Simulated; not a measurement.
# Sr2CuO4: the cost of one run

Program: an electronic-structure code. Level of theory: DFT, LDA, collinear spin, plane waves, PAW. These are calculated values, not measurements.

**1. The structure**

It takes space group I4/mmm (No. 139, tetragonal). The conventional cell has a = 3.832 Å, b = 3.832 Å, c = 12.645 Å, α = 90.00°, β = 90.00°, γ = 90.00°. Sr (site symmetry 4mm) has 9 O at 2.52 to 2.71 Å as nearest neighbours. Around Cu (site symmetry 4/mmm) lie 6 O at 1.92 to 1.99 Å. Around O (site symmetry mmm) lie 2 Cu at 1.92 Å and 4 Sr at 2.64 Å. Around O (site symmetry 4mm) lie 1 Cu at 1.99 Å and 5 Sr at 2.52 to 2.71 Å.

The coordinates stand in the input below.

The first density is read from a saved solution for the starting cell.

**2. The walk to rest**

The input, input.yaml:

```yaml
crystal:
  lattice:
    - [3.83227853, 3.83227853, 0.0]
    - [5.7484178, 1.91613927, -6.32270385]
    - [1.91613927, 5.7484178, -6.32270385]
  atoms:
    - { symbol: Sr, position: [0.212, 0.144, 0.144], spin: 0.0 }
    - { symbol: Sr, position: [0.712, 0.644, 0.644], spin: 0.0 }
    - { symbol: Sr, position: [0.288, 0.356, 0.356], spin: 0.0 }
    - { symbol: Sr, position: [0.788, 0.856, 0.856], spin: 0.0 }
    - { symbol: Cu, position: [0.0, 0.0, 0.0], spin: 1.0 }
    - { symbol: Cu, position: [0.5, 0.5, 0.5], spin: 1.0 }
    - { symbol: O, position: [0.25, 0.75, 0.25], spin: 0.0 }
    - { symbol: O, position: [0.75, 0.25, 0.75], spin: 0.0 }
    - { symbol: O, position: [0.25, 0.25, 0.75], spin: 0.0 }
    - { symbol: O, position: [0.75, 0.75, 0.25], spin: 0.0 }
    - { symbol: O, position: [0.314, 0.843, 0.843], spin: 0.0 }
    - { symbol: O, position: [0.814, 0.343, 0.343], spin: 0.0 }
    - { symbol: O, position: [0.186, 0.657, 0.657], spin: 0.0 }
    - { symbol: O, position: [0.686, 0.157, 0.157], spin: 0.0 }
  symmetry: { detect: false, time_reversal: true }
kpoints:
  mp_grid: { grid: [5, 5, 5], shift: [0, 0, 0] }
magnetization:
  spin_polarized: true
scf:
  occupations: { method: cold, width: 0.0306 }
  lower_state_search: "off"
hamiltonian:
  pseudopotentials: { kind: paw }
  xc: lda
basis:
  ecutwfc: 420
  fft_grid_basis: typed
relax:
  max_steps: 40
  cell: { p_target: 0.0 }
  f_tol: 0.03
output:
  forces: true
  stress: true
  eigenvalues: true
  bader: true
  populations: true
  elf: true
  write_potential: true
  volumetric_format: npy
  dos:
    e_range: [-12, 8]
    de: 0.05
    projected: { site_lists: { Cu: [Cu], O: [O], Sr: [Sr] } }
  write_density: true
checkpoint:
  read: saved_state
```

Launch:

```console
$ dft run input.yaml --threads 2 --pin off --max-ram 4096MiB --backend cpu --events-out ev --progress --plain --runs-dir out
```

Q: Estimate wall time and peak memory on 2 threads of Arm Neoverse N1, shared host.

About 78 min, with a peak of 1.5 GiB.
